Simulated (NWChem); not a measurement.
Molecule: 2,6-lutidine (C7H9N); SMILES Cc1cccc(C)n1

Results from NWChem. Geometry: optimised at PBE0/def2-SVP. Not confirmed as a minimum by frequencies. Level: M05-2X/def2-SVP with SMD (1 M gas to 1 M solution), gas-phase geometry.

For solvent 1,4-dioxane:

| Property | Result |
|---|---|
| solvation free energy (kcal/mol) | -3.8 |
| cavity-dispersion-structure term (kcal/mol) | -0.9 |
| dipole in solution (D) | 1.97 |

Question: Estimate the same quantities for solvent dichloromethane.

Answer: 
| Property | Result |
|---|---|
| solvation free energy (kcal/mol) | -7.9 |
| cavity-dispersion-structure term (kcal/mol) | -2.9 |
| dipole in solution (D) | 2.31 |
